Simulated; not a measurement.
# Si215P defect cell: levels of theory

The task, for Si215P defect cell: compare levels of theory; the runs are relaxing the atoms and single point.

Program: an electronic-structure code. Level of theory: DFT PBE, scalar-relativistic, plane waves, PAW, and further levels as typed in the inputs. These are calculated values, not measurements.

1 further run of the same task is left out (for a known fault of the program).

### 1 The system as given

The structure is cubic, space group P-43m (No. 215). The conventional cell has a = 16.293 Å, b = 16.293 Å, c = 16.293 Å, α = 90.00°, β = 90.00°, γ = 90.00°. P (site symmetry -43m) is surrounded by 4 Si at 2.35 Å. Si (site symmetry 3m) has 1 P at 2.35 Å and 3 Si at 2.35 Å as nearest neighbours. Si (site symmetry m) is surrounded by 4 Si at 2.35 Å. Si (site symmetry 2mm) is surrounded by 4 Si at 2.35 Å. Only part of the 22 independent sites is listed.

As a file:

```cif
data_structure
_symmetry_space_group_name_H-M 'P-43m'
_symmetry_Int_Tables_number 215
_cell_length_a 16.2930
_cell_length_b 16.2930
_cell_length_c 16.2930
_cell_angle_alpha 90.000
_cell_angle_beta 90.000
_cell_angle_gamma 90.000
_cell_volume 4325.17
loop_
_atom_site_label
_atom_site_type_symbol
_atom_site_symmetry_multiplicity
_atom_site_Wyckoff_symbol
_atom_site_fract_x
_atom_site_fract_y
_atom_site_fract_z
_atom_site_occupancy
P1 P 1 a 0.00000 0.00000 0.00000 1
Si1 Si 4 e 0.08333 0.08333 0.08333 1
Si2 Si 12 i 0.00000 0.16667 0.16667 1
Si3 Si 12 i 0.08333 0.08333 0.75000 1
Si4 Si 6 f 0.00000 0.00000 0.33333 1
Si5 Si 12 i 0.08333 0.75000 0.75000 1
Si6 Si 12 i 0.33333 0.16667 0.16667 1
Si7 Si 12 i 0.33333 0.16667 0.83333 1
Si8 Si 12 i 0.08333 0.08333 0.41667 1
Si9 Si 4 e 0.75000 0.75000 0.75000 1
Si10 Si 12 i 0.00000 0.33333 0.33333 1
Si11 Si 24 j 0.08333 0.41667 0.75000 1
Si12 Si 12 h 0.00000 0.16667 0.50000 1
Si13 Si 12 i 0.41667 0.75000 0.75000 1
Si14 Si 4 e 0.33333 0.33333 0.33333 1
Si15 Si 4 e 0.33333 0.33333 0.66667 1
Si16 Si 12 i 0.08333 0.41667 0.41667 1
Si17 Si 24 j 0.33333 0.16667 0.50000 1
Si18 Si 12 i 0.41667 0.41667 0.75000 1
Si19 Si 3 c 0.00000 0.50000 0.50000 1
Si20 Si 4 e 0.41667 0.41667 0.41667 1
Si21 Si 6 g 0.33333 0.50000 0.50000 1
```

### 2 Relaxing the atoms: Si215P defect cell, total moment held at 1 μB

The input, input.yaml:

```yaml
crystal:
  lattice:
    - [16.293, 0.0, 0.0]
    - [0.0, 16.293, 0.0]
    - [0.0, 0.0, 16.293]
  atoms:
    - { symbol: P, position: [0.0, 0.0, 0.0], spin: 1.0 }
    - { symbol: Si, position: [0.08333333, 0.08333333, 0.08333333] }
    - { symbol: Si, position: [0.08333333, 0.91666667, 0.91666667] }
    - { symbol: Si, position: [0.91666667, 0.08333333, 0.91666667] }
    - { symbol: Si, position: [0.91666667, 0.91666667, 0.08333333] }
    - { symbol: Si, position: [0.0, 0.16666667, 0.16666667] }
    - { symbol: Si, position: [0.0, 0.16666667, 0.83333333] }
    - { symbol: Si, position: [0.0, 0.83333333, 0.16666667] }
    - { symbol: Si, position: [0.0, 0.83333333, 0.83333333] }
    - { symbol: Si, position: [0.16666667, 0.0, 0.16666667] }
    - { symbol: Si, position: [0.16666667, 0.0, 0.83333333] }
    - { symbol: Si, position: [0.83333333, 0.0, 0.16666667] }
    - { symbol: Si, position: [0.83333333, 0.0, 0.83333333] }
    - { symbol: Si, position: [0.16666667, 0.16666667, 0.0] }
    - { symbol: Si, position: [0.16666667, 0.83333333, 0.0] }
    - { symbol: Si, position: [0.83333333, 0.16666667, 0.0] }
    - { symbol: Si, position: [0.83333333, 0.83333333, 0.0] }
    - { symbol: Si, position: [0.08333333, 0.08333333, 0.75] }
    - { symbol: Si, position: [0.08333333, 0.75, 0.08333333] }
    - { symbol: Si, position: [0.75, 0.08333333, 0.08333333] }
    - { symbol: Si, position: [0.08333333, 0.25, 0.91666667] }
    - { symbol: Si, position: [0.08333333, 0.91666667, 0.25] }
    - { symbol: Si, position: [0.75, 0.91666667, 0.91666667] }
    - { symbol: Si, position: [0.25, 0.08333333, 0.91666667] }
    - { symbol: Si, position: [0.91666667, 0.08333333, 0.25] }
    - { symbol: Si, position: [0.91666667, 0.75, 0.91666667] }
    - { symbol: Si, position: [0.25, 0.91666667, 0.08333333] }
    - { symbol: Si, position: [0.91666667, 0.25, 0.08333333] }
    - { symbol: Si, position: [0.91666667, 0.91666667, 0.75] }
    - { symbol: Si, position: [0.0, 0.0, 0.33333333] }
    - { symbol: Si, position: [0.0, 0.0, 0.66666667] }
    - { symbol: Si, position: [0.0, 0.33333333, 0.0] }
    - { symbol: Si, position: [0.0, 0.66666667, 0.0] }
    - { symbol: Si, position: [0.33333333, 0.0, 0.0] }
    - { symbol: Si, position: [0.66666667, 0.0, 0.0] }
    - { symbol: Si, position: [0.08333333, 0.75, 0.75] }
    - { symbol: Si, position: [0.75, 0.08333333, 0.75] }
    - { symbol: Si, position: [0.75, 0.75, 0.08333333] }
    - { symbol: Si, position: [0.08333333, 0.25, 0.25] }
    - { symbol: Si, position: [0.75, 0.25, 0.91666667] }
    - { symbol: Si, position: [0.75, 0.91666667, 0.25] }
    - { symbol: Si, position: [0.25, 0.08333333, 0.25] }
    - { symbol: Si, position: [0.25, 0.75, 0.91666667] }
    - { symbol: Si, position: [0.91666667, 0.75, 0.25] }
    - { symbol: Si, position: [0.25, 0.25, 0.08333333] }
    - { symbol: Si, position: [0.25, 0.91666667, 0.75] }
    - { symbol: Si, position: [0.91666667, 0.25, 0.75] }
    - { symbol: Si, position: [0.33333333, 0.16666667, 0.16666667] }
    - { symbol: Si, position: [0.33333333, 0.16666667, 0.83333333] }
    - { symbol: Si, position: [0.33333333, 0.83333333, 0.16666667] }
    - { symbol: Si, position: [0.33333333, 0.83333333, 0.83333333] }
    - { symbol: Si, position: [0.66666667, 0.16666667, 0.16666667] }
    - { symbol: Si, position: [0.66666667, 0.16666667, 0.83333333] }
    - { symbol: Si, position: [0.66666667, 0.83333333, 0.16666667] }
    - { symbol: Si, position: [0.66666667, 0.83333333, 0.83333333] }
    - { symbol: Si, position: [0.16666667, 0.33333333, 0.16666667] }
    - { symbol: Si, position: [0.16666667, 0.33333333, 0.83333333] }
    - { symbol: Si, position: [0.16666667, 0.66666667, 0.16666667] }
    - { symbol: Si, position: [0.16666667, 0.66666667, 0.83333333] }
    - { symbol: Si, position: [0.83333333, 0.33333333, 0.16666667] }
    - { symbol: Si, position: [0.83333333, 0.33333333, 0.83333333] }
    - { symbol: Si, position: [0.83333333, 0.66666667, 0.16666667] }
    - { symbol: Si, position: [0.83333333, 0.66666667, 0.83333333] }
    - { symbol: Si, position: [0.16666667, 0.16666667, 0.33333333] }
    - { symbol: Si, position: [0.16666667, 0.16666667, 0.66666667] }
    - { symbol: Si, position: [0.16666667, 0.83333333, 0.33333333] }
    - { symbol: Si, position: [0.16666667, 0.83333333, 0.66666667] }
    - { symbol: Si, position: [0.83333333, 0.16666667, 0.33333333] }
    - { symbol: Si, position: [0.83333333, 0.16666667, 0.66666667] }
    - { symbol: Si, position: [0.83333333, 0.83333333, 0.33333333] }
    - { symbol: Si, position: [0.83333333, 0.83333333, 0.66666667] }
    - { symbol: Si, position: [0.08333333, 0.08333333, 0.41666667] }
    - { symbol: Si, position: [0.08333333, 0.41666667, 0.08333333] }
    - { symbol: Si, position: [0.41666667, 0.08333333, 0.08333333] }
    - { symbol: Si, position: [0.75, 0.75, 0.75] }
    - { symbol: Si, position: [0.08333333, 0.58333333, 0.91666667] }
    - { symbol: Si, position: [0.08333333, 0.91666667, 0.58333333] }
    - { symbol: Si, position: [0.41666667, 0.91666667, 0.91666667] }
    - { symbol: Si, position: [0.75, 0.25, 0.25] }
    - { symbol: Si, position: [0.25, 0.75, 0.25] }
    - { symbol: Si, position: [0.58333333, 0.08333333, 0.91666667] }
    - { symbol: Si, position: [0.91666667, 0.08333333, 0.58333333] }
    - { symbol: Si, position: [0.91666667, 0.41666667, 0.91666667] }
    - { symbol: Si, position: [0.25, 0.25, 0.75] }
    - { symbol: Si, position: [0.58333333, 0.91666667, 0.08333333] }
    - { symbol: Si, position: [0.91666667, 0.58333333, 0.08333333] }
    - { symbol: Si, position: [0.91666667, 0.91666667, 0.41666667] }
    - { symbol: Si, position: [0.0, 0.33333333, 0.33333333] }
    - { symbol: Si, position: [0.0, 0.33333333, 0.66666667] }
    - { symbol: Si, position: [0.0, 0.66666667, 0.33333333] }
    - { symbol: Si, position: [0.0, 0.66666667, 0.66666667] }
    - { symbol: Si, position: [0.33333333, 0.0, 0.33333333] }
    - { symbol: Si, position: [0.33333333, 0.0, 0.66666667] }
    - { symbol: Si, position: [0.33333333, 0.33333333, 0.0] }
    - { symbol: Si, position: [0.33333333, 0.66666667, 0.0] }
    - { symbol: Si, position: [0.66666667, 0.0, 0.33333333] }
    - { symbol: Si, position: [0.66666667, 0.0, 0.66666667] }
    - { symbol: Si, position: [0.66666667, 0.33333333, 0.0] }
    - { symbol: Si, position: [0.66666667, 0.66666667, 0.0] }
    - { symbol: Si, position: [0.08333333, 0.41666667, 0.75] }
    - { symbol: Si, position: [0.08333333, 0.75, 0.41666667] }
    - { symbol: Si, position: [0.41666667, 0.08333333, 0.75] }
    - { symbol: Si, position: [0.41666667, 0.75, 0.08333333] }
    - { symbol: Si, position: [0.75, 0.08333333, 0.41666667] }
    - { symbol: Si, position: [0.75, 0.41666667, 0.08333333] }
    - { symbol: Si, position: [0.08333333, 0.25, 0.58333333] }
    - { symbol: Si, position: [0.08333333, 0.58333333, 0.25] }
    - { symbol: Si, position: [0.41666667, 0.25, 0.91666667] }
    - { symbol: Si, position: [0.41666667, 0.91666667, 0.25] }
    - { symbol: Si, position: [0.75, 0.58333333, 0.91666667] }
    - { symbol: Si, position: [0.75, 0.91666667, 0.58333333] }
    - { symbol: Si, position: [0.25, 0.08333333, 0.58333333] }
    - { symbol: Si, position: [0.25, 0.41666667, 0.91666667] }
    - { symbol: Si, position: [0.58333333, 0.08333333, 0.25] }
    - { symbol: Si, position: [0.58333333, 0.75, 0.91666667] }
    - { symbol: Si, position: [0.91666667, 0.41666667, 0.25] }
    - { symbol: Si, position: [0.91666667, 0.75, 0.58333333] }
    - { symbol: Si, position: [0.25, 0.58333333, 0.08333333] }
    - { symbol: Si, position: [0.25, 0.91666667, 0.41666667] }
    - { symbol: Si, position: [0.58333333, 0.25, 0.08333333] }
    - { symbol: Si, position: [0.58333333, 0.91666667, 0.75] }
    - { symbol: Si, position: [0.91666667, 0.25, 0.41666667] }
    - { symbol: Si, position: [0.91666667, 0.58333333, 0.75] }
    - { symbol: Si, position: [0.0, 0.16666667, 0.5] }
    - { symbol: Si, position: [0.0, 0.5, 0.16666667] }
    - { symbol: Si, position: [0.0, 0.5, 0.83333333] }
    - { symbol: Si, position: [0.0, 0.83333333, 0.5] }
    - { symbol: Si, position: [0.16666667, 0.0, 0.5] }
    - { symbol: Si, position: [0.5, 0.0, 0.16666667] }
    - { symbol: Si, position: [0.5, 0.0, 0.83333333] }
    - { symbol: Si, position: [0.83333333, 0.0, 0.5] }
    - { symbol: Si, position: [0.16666667, 0.5, 0.0] }
    - { symbol: Si, position: [0.5, 0.16666667, 0.0] }
    - { symbol: Si, position: [0.5, 0.83333333, 0.0] }
    - { symbol: Si, position: [0.83333333, 0.5, 0.0] }
    - { symbol: Si, position: [0.41666667, 0.75, 0.75] }
    - { symbol: Si, position: [0.75, 0.41666667, 0.75] }
    - { symbol: Si, position: [0.75, 0.75, 0.41666667] }
    - { symbol: Si, position: [0.41666667, 0.25, 0.25] }
    - { symbol: Si, position: [0.75, 0.25, 0.58333333] }
    - { symbol: Si, position: [0.75, 0.58333333, 0.25] }
    - { symbol: Si, position: [0.25, 0.41666667, 0.25] }
    - { symbol: Si, position: [0.25, 0.75, 0.58333333] }
    - { symbol: Si, position: [0.58333333, 0.75, 0.25] }
    - { symbol: Si, position: [0.25, 0.25, 0.41666667] }
    - { symbol: Si, position: [0.25, 0.58333333, 0.75] }
    - { symbol: Si, position: [0.58333333, 0.25, 0.75] }
    - { symbol: Si, position: [0.33333333, 0.33333333, 0.33333333] }
    - { symbol: Si, position: [0.33333333, 0.33333333, 0.66666667] }
    - { symbol: Si, position: [0.33333333, 0.66666667, 0.33333333] }
    - { symbol: Si, position: [0.33333333, 0.66666667, 0.66666667] }
    - { symbol: Si, position: [0.66666667, 0.33333333, 0.33333333] }
    - { symbol: Si, position: [0.66666667, 0.33333333, 0.66666667] }
    - { symbol: Si, position: [0.66666667, 0.66666667, 0.33333333] }
    - { symbol: Si, position: [0.66666667, 0.66666667, 0.66666667] }
    - { symbol: Si, position: [0.08333333, 0.41666667, 0.41666667] }
    - { symbol: Si, position: [0.41666667, 0.08333333, 0.41666667] }
    - { symbol: Si, position: [0.41666667, 0.41666667, 0.08333333] }
    - { symbol: Si, position: [0.08333333, 0.58333333, 0.58333333] }
    - { symbol: Si, position: [0.41666667, 0.58333333, 0.91666667] }
    - { symbol: Si, position: [0.41666667, 0.91666667, 0.58333333] }
    - { symbol: Si, position: [0.58333333, 0.08333333, 0.58333333] }
    - { symbol: Si, position: [0.58333333, 0.41666667, 0.91666667] }
    - { symbol: Si, position: [0.91666667, 0.41666667, 0.58333333] }
    - { symbol: Si, position: [0.58333333, 0.58333333, 0.08333333] }
    - { symbol: Si, position: [0.58333333, 0.91666667, 0.41666667] }
    - { symbol: Si, position: [0.91666667, 0.58333333, 0.41666667] }
    - { symbol: Si, position: [0.33333333, 0.16666667, 0.5] }
    - { symbol: Si, position: [0.33333333, 0.5, 0.16666667] }
    - { symbol: Si, position: [0.33333333, 0.5, 0.83333333] }
    - { symbol: Si, position: [0.33333333, 0.83333333, 0.5] }
    - { symbol: Si, position: [0.66666667, 0.16666667, 0.5] }
    - { symbol: Si, position: [0.66666667, 0.5, 0.16666667] }
    - { symbol: Si, position: [0.66666667, 0.5, 0.83333333] }
    - { symbol: Si, position: [0.66666667, 0.83333333, 0.5] }
    - { symbol: Si, position: [0.16666667, 0.33333333, 0.5] }
    - { symbol: Si, position: [0.16666667, 0.66666667, 0.5] }
    - { symbol: Si, position: [0.5, 0.33333333, 0.16666667] }
    - { symbol: Si, position: [0.5, 0.33333333, 0.83333333] }
    - { symbol: Si, position: [0.5, 0.66666667, 0.16666667] }
    - { symbol: Si, position: [0.5, 0.66666667, 0.83333333] }
    - { symbol: Si, position: [0.83333333, 0.33333333, 0.5] }
    - { symbol: Si, position: [0.83333333, 0.66666667, 0.5] }
    - { symbol: Si, position: [0.16666667, 0.5, 0.33333333] }
    - { symbol: Si, position: [0.16666667, 0.5, 0.66666667] }
    - { symbol: Si, position: [0.5, 0.16666667, 0.33333333] }
    - { symbol: Si, position: [0.5, 0.16666667, 0.66666667] }
    - { symbol: Si, position: [0.5, 0.83333333, 0.33333333] }
    - { symbol: Si, position: [0.5, 0.83333333, 0.66666667] }
    - { symbol: Si, position: [0.83333333, 0.5, 0.33333333] }
    - { symbol: Si, position: [0.83333333, 0.5, 0.66666667] }
    - { symbol: Si, position: [0.41666667, 0.41666667, 0.75] }
    - { symbol: Si, position: [0.41666667, 0.75, 0.41666667] }
    - { symbol: Si, position: [0.75, 0.41666667, 0.41666667] }
    - { symbol: Si, position: [0.41666667, 0.25, 0.58333333] }
    - { symbol: Si, position: [0.41666667, 0.58333333, 0.25] }
    - { symbol: Si, position: [0.75, 0.58333333, 0.58333333] }
    - { symbol: Si, position: [0.25, 0.41666667, 0.58333333] }
    - { symbol: Si, position: [0.58333333, 0.41666667, 0.25] }
    - { symbol: Si, position: [0.58333333, 0.75, 0.58333333] }
    - { symbol: Si, position: [0.25, 0.58333333, 0.41666667] }
    - { symbol: Si, position: [0.58333333, 0.25, 0.41666667] }
    - { symbol: Si, position: [0.58333333, 0.58333333, 0.75] }
    - { symbol: Si, position: [0.0, 0.5, 0.5] }
    - { symbol: Si, position: [0.5, 0.0, 0.5] }
    - { symbol: Si, position: [0.5, 0.5, 0.0] }
    - { symbol: Si, position: [0.41666667, 0.41666667, 0.41666667] }
    - { symbol: Si, position: [0.41666667, 0.58333333, 0.58333333] }
    - { symbol: Si, position: [0.58333333, 0.41666667, 0.58333333] }
    - { symbol: Si, position: [0.58333333, 0.58333333, 0.41666667] }
    - { symbol: Si, position: [0.33333333, 0.5, 0.5] }
    - { symbol: Si, position: [0.66666667, 0.5, 0.5] }
    - { symbol: Si, position: [0.5, 0.33333333, 0.5] }
    - { symbol: Si, position: [0.5, 0.66666667, 0.5] }
    - { symbol: Si, position: [0.5, 0.5, 0.33333333] }
    - { symbol: Si, position: [0.5, 0.5, 0.66666667] }
magnetization:
  spin_polarized: true
  initial_magnetization: 1
  spin_locking: { lock_magnetization: hard }
scf:
  occupations: { method: fixed }
output:
  forces: true
  stress: false
  eigenvalues: true
  efg: {}
kpoints:
  mp_grid: { grid: [1, 1, 1] }
hamiltonian:
  xc: pbe
relax:
  f_tol: 0.01
  max_steps: 60
```

Run with:

```console
$ dft run input.yaml --threads 16 --pin off --max-ram 57344MiB --backend cpu --events-out ev --progress --plain --runs-dir out
```

The log of the run, shortened:

```text
Warning: RAYON_NUM_THREADS=16 ignored (pool sized by the plan → 16); use --threads N
[...]
Pseudopotentials: kind: paw
Pseudopotential: P, paw, valence charge 5, recommended cutoff 420 eV (normal), P.paw
Pseudopotential: Si, paw, valence charge 4, recommended cutoff 420 eV (normal), Si.paw
Functional definition: PBE
[...]
Crystal: 216 atoms, lattice volume = 4325.170 Å³
Basis set: ecut = 420 eV, 84727 PW (Γ), exchange–correlation on 240×240×240 points (8 copies of the dense FFT grid, shifted against one another)
Bands: 649, of which v1, the nominal top of the filled ones, is band 433 counted from 1 (432 counted from 0)
Symmetry: 24 space group operations
Space group: P-43m (ITA 215), of the structure as read, at distance tolerance 1.6e-4 Å
Magnetic group: BNS 215.70 (UNI 1572), of the structure as read, at distance tolerance 1.6e-4 Å
k-points: 1
[...]
Starting moments: Σ|m| = 1 μB on 1 of 216 sites
[...]
SCF iter   1: F=—  HF=-137470.140279 eV  |F-HF|=—  |Δ(HF+E_count)|=         —  Δρ=2.34e-2 (↑2.34e-2 ↓2.34e-2)  dr2=8.72e1  dr2_m=9.75e-2  M=1.000 μB ∫|m|=1.114 μB  β_m=0.30  ethr=3.10e-3  ⟨swp⟩=5.0  Hψ=5245  notcnv=0  defer=412
[...]
spin=Collinear: Resta preconditioning applied to the charge; magnetization (m = ρ↑ − ρ↓) channel mixes plain (no charge-response kernel on spin).
[...]
    - { symbol: Si, position: [0.4166851926470595, 0.24993734244453553, 0.5833148073529405] }
    - { symbol: Si, position: [0.4166851926470595, 0.5833148073529405, 0.24993734244453553] }
    - { symbol: Si, position: [0.7500626575554644, 0.5833148073529405, 0.5833148073529405] }
    - { symbol: Si, position: [0.24993734244453553, 0.4166851926470595, 0.5833148073529405] }
    - { symbol: Si, position: [0.5833148073529405, 0.4166851926470595, 0.24993734244453553] }
    - { symbol: Si, position: [0.5833148073529405, 0.7500626575554644, 0.5833148073529405] }
    - { symbol: Si, position: [0.24993734244453553, 0.5833148073529405, 0.4166851926470595] }
    - { symbol: Si, position: [0.5833148073529405, 0.24993734244453553, 0.4166851926470595] }
    - { symbol: Si, position: [0.5833148073529405, 0.5833148073529405, 0.7500626575554644] }
    - { symbol: Si, position: [-4.097388134775347e-21, 0.5, 0.5] }
    - { symbol: Si, position: [0.5, 2.464594366782086e-22, 0.5] }
    - { symbol: Si, position: [0.5, 0.5, 1.0166451762976355e-21] }
    - { symbol: Si, position: [0.41661548624580824, 0.41661548624580824, 0.41661548624580824] }
    - { symbol: Si, position: [0.41661548624580824, 0.5833845137541918, 0.5833845137541918] }
    - { symbol: Si, position: [0.5833845137541918, 0.41661548624580824, 0.5833845137541918] }
    - { symbol: Si, position: [0.5833845137541918, 0.5833845137541918, 0.41661548624580824] }
    - { symbol: Si, position: [0.33329473589225717, 0.5, 0.5] }
    - { symbol: Si, position: [0.6667052641077428, 0.5, 0.5] }
    - { symbol: Si, position: [0.5, 0.33329473589225717, 0.5] }
    - { symbol: Si, position: [0.5, 0.6667052641077428, 0.5] }
    - { symbol: Si, position: [0.5, 0.5, 0.33329473589225717] }
    - { symbol: Si, position: [0.5, 0.5, 0.6667052641077428] }
```

It took 3.2 min on 16 threads of AMD EPYC 7R43 (Zen 3), shared host; peak memory 12 GiB.

The steps of the relaxation:

```
step  energy from step 1 (eV/cell)  largest force component (eV/Å)
   1                        0.0000                          0.1677
   2                       -0.0338                          0.0263
   3                       -0.0348                          0.0086
```

Step 1 is the start.

[end of part 1 of 2]
